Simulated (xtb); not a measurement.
**Si2H5ClO (SMILES O[SiH2][SiH2]Cl) at GFN1-xTB**

Aim: the vertical singlet–triplet gap of Si2H5ClO at GFN1-xTB, from 2 runs. 

Program for the calculation: xtb 6.7.1.

11 further runs of the same task are left out: 11 set aside as unsound or not needed.

### Step 1. The system as given

The species is Si2H5ClO (9 atoms), meant as a singlet with charge 0. As SMILES, `O[SiH2][SiH2]Cl`. The coordinates come from a PBE0-D4/def2-TZVP relaxation. This is one conformer, not always the lowest.

Bond lengths: O1–Si2 1.649 Å, Si2–Si3 2.349 Å, Si3–Cl4 2.078 Å, O1–H5 0.960 Å, Si2–H6 1.483 Å, Si2–H7 1.490 Å, Si3–H8 1.485 Å, Si3–H9 1.485 Å. Some angles: O1–Si2–Si3 108.5°, Si2–Si3–Cl4 104.0°, O1–Si2–H6 106.8°, O1–Si2–H7 112.2°, Si3–Si2–H6 112.3°, Si3–Si2–H7 108.1°, Si2–O1–H5 116.5°, Si2–Si3–H8 114.2°, Si2–Si3–H9 114.4°, Cl4–Si3–H8 107.0°.

### Step 2. Energy and forces at GFN1-xTB

The input, .CHRG:

```
0
```

The input, .UHF:

```
0
```

The input, mol.coord:

```
$coord
     -3.667202517449      0.886281552449     -0.178390146165  o
     -0.814094014489      1.789570640021      0.690316953326  si
      2.114414560844     -1.219818213446     -0.747197709677  si
      0.390984335185     -4.665355856476      0.013039110260  cl
     -4.066690620195     -0.867573263816      0.054046167164  h
     -0.386448992486      4.317457276932     -0.443518721450  h
     -0.567673727838      1.985346266532      3.489190316509  h
      2.588546845512     -1.132323893876     -3.511300112167  h
      4.575404892944     -1.181267800504      0.601688798081  h
$end
```

Started as:

```console
$ xtb mol.coord --gfn 1 --grad -P 1 > run.log
```

The log of the run:

```text
* xtb version 6.7.1
[...]
          :  # basis functions                  44          :
[...]
          :  # electrons                        26          :
[...]
          :  Hamiltonian                  GFN1-xTB          :
[...]
          :  net charge                          0          :
          :  unpaired electrons                  0          :
[...]
   *** convergence criteria satisfied after 10 iterations ***
[...]
         ::                     SUMMARY                     ::
         :::::::::::::::::::::::::::::::::::::::::::::::::::::
         :: total energy             -15.501610083833 Eh    ::
         :: gradient norm              0.039913868250 Eh/a0 ::
         :: HOMO-LUMO gap              4.432341423628 eV    ::
         ::.................................................::
         :: SCC energy               -15.579041863710 Eh    ::
         :: -> electrostatic           0.037625071870 Eh    ::
         :: repulsion energy           0.080822313661 Eh    ::
         :: dispersion energy         -0.003390533784 Eh    ::
         :: halogen bond corr.         0.000000000000 Eh    ::
         :: add. restraining           0.000000000000 Eh    ::
         :: total charge              -0.000000000000 e     ::
         :::::::::::::::::::::::::::::::::::::::::::::::::::::
[...]
        13        2.0000           -0.4026161             -10.9557 (HOMO)
        14                         -0.2397306              -6.5234 (LUMO)
[...]
     #   Z sym  total        # sym  WBO       # sym  WBO       # sym  WBO
 ---------------------------------------------------------------------------
     1   8 o    2.250 --     2 si   1.384     5 h    0.820
     2  14 si   4.346 --     1 o    1.384     3 si   0.969     6 h    0.921
                             7 h    0.911
     3  14 si   4.293 --     4 cl   1.371     2 si   0.969     9 h    0.920
                             8 h    0.916
     4  17 cl   1.453 --     3 si   1.371
     5   1 h    0.869 --     1 o    0.820
     6   1 h    0.990 --     2 si   0.921
     7   1 h    0.989 --     2 si   0.911
     8   1 h    0.991 --     3 si   0.916
     9   1 h    0.990 --     3 si   0.920
 ---------------------------------------------------------------------------
[...]
          | TOTAL ENERGY              -15.501610083833 Eh   |
          | GRADIENT NORM               0.039913868250 Eh/α |
          | HOMO-LUMO GAP               4.432341423628 eV   |
           -------------------------------------------------
[...]
```

Standard error:

```text
normal termination of xtb
```

Wall time 0.092 s (1 thread of AMD EPYC, shared host).

### Step 3. The triplet

The input, detailed.inp:

```
$chrg 0
$spin 2
$end
```

The input, coord:

```
$coord angs
    -1.9406000     0.4690000    -0.0944000  O
    -0.4308000     0.9470000     0.3653000  Si
     1.1189000    -0.6455000    -0.3954000  Si
     0.2069000    -2.4688000     0.0069000  Cl
    -2.1520000    -0.4591000     0.0286000  H
    -0.2045000     2.2847000    -0.2347000  H
    -0.3004000     1.0506000     1.8464000  H
     1.3698000    -0.5992000    -1.8581000  H
     2.4212000    -0.6251000     0.3184000  H
$end
```

Started as:

```console
$ xtb coord --grad --gfn 1 -I detailed.inp > run.log 2> xtb.err
```

The log of the run:

```text
* xtb version 6.7.1
[...]
          :  # basis functions                  44          :
[...]
          :  # electrons                        26          :
[...]
          :  Hamiltonian                  GFN1-xTB          :
[...]
          :  net charge                          0          :
          :  unpaired electrons                  2          :
[...]
   *** convergence criteria satisfied after 11 iterations ***
[...]
         ::                     SUMMARY                     ::
         :::::::::::::::::::::::::::::::::::::::::::::::::::::
         :: total energy             -15.335987601010 Eh    ::
         :: gradient norm              0.041882384900 Eh/a0 ::
         :: HOMO-LUMO gap              0.323736965737 eV    ::
         ::.................................................::
         :: SCC energy               -15.413419380890 Eh    ::
         :: -> electrostatic           0.035924415013 Eh    ::
         :: repulsion energy           0.080822313664 Eh    ::
         :: dispersion energy         -0.003390533784 Eh    ::
         :: halogen bond corr.         0.000000000000 Eh    ::
         :: add. restraining           0.000000000000 Eh    ::
         :: total charge               0.000000000000 e     ::
         :::::::::::::::::::::::::::::::::::::::::::::::::::::
[...]
        14        0.9981           -0.2264202              -6.1612 (HOMO)
        15        0.0019           -0.2145231              -5.8375 (LUMO)
[...]
     #   Z sym  total        # sym  WBO       # sym  WBO       # sym  WBO
 ---------------------------------------------------------------------------
     1   8 O    2.250 --     2 Si   1.368     5 H    0.814
     2  14 Si   4.388 --     1 O    1.368     3 Si   1.040     6 H    0.890
                             7 H    0.885
     3  14 Si   4.283 --     4 Cl   1.308     2 Si   1.040     9 H    0.889
                             8 H    0.888
     4  17 Cl   1.451 --     3 Si   1.308
     5   1 H    0.924 --     1 O    0.814
     6   1 H    0.993 --     2 Si   0.890
     7   1 H    0.991 --     2 Si   0.885
     8   1 H    0.992 --     3 Si   0.888
     9   1 H    0.992 --     3 Si   0.889
 ---------------------------------------------------------------------------
[...]
          | TOTAL ENERGY              -15.335987601010 Eh   |
          | GRADIENT NORM               0.041882384900 Eh/α |
          | HOMO-LUMO GAP               0.323736965737 eV   |
           -------------------------------------------------
[...]
```

Standard error:

```text
normal termination of xtb
```

It took 0.095 s on 1 thread of AMD EPYC, shared host.

### Step 4. Results

At GFN1-xTB:

| quantity | value |
| --- | --- |
| singlet: total energy | -15.50161 Eh |
| singlet: dipole moment | 0.67 D |
| singlet: HOMO energy | -10.96 eV |
| singlet: LUMO energy | -6.52 eV |
| singlet: HOMO–LUMO gap | 4.43 eV |
| singlet: dispersion energy | -8.90 kJ/mol |
| singlet: largest force on an atom | 1.072 eV/Å |
| triplet: total energy | -15.33599 Eh |
| triplet: dipole moment | 0.48 D |
| triplet: HOMO energy (partly filled) | -6.16 eV |
| triplet: LUMO energy | -5.84 eV |
| triplet: dispersion energy | -8.90 kJ/mol |
| triplet: largest force on an atom | 1.046 eV/Å |
| vertical energy of the triplet above the singlet | 4.507 eV |

**Reading.** The method runs without spin polarisation, so open shells lack the exchange term that lowers high spin: such gaps come out too high and can have the wrong sign. The largest force (singlet) is 1.07 eV/Å: the shape isn't a stationary point for this species at this level. At this shape the triplet lies 4.51 eV (435 kJ/mol) above the singlet. Mulliken charges (singlet) run from -0.51 on O1 to +0.37 on H5. Mulliken charges (triplet) run from -0.51 on O1 to +0.34 on H5.
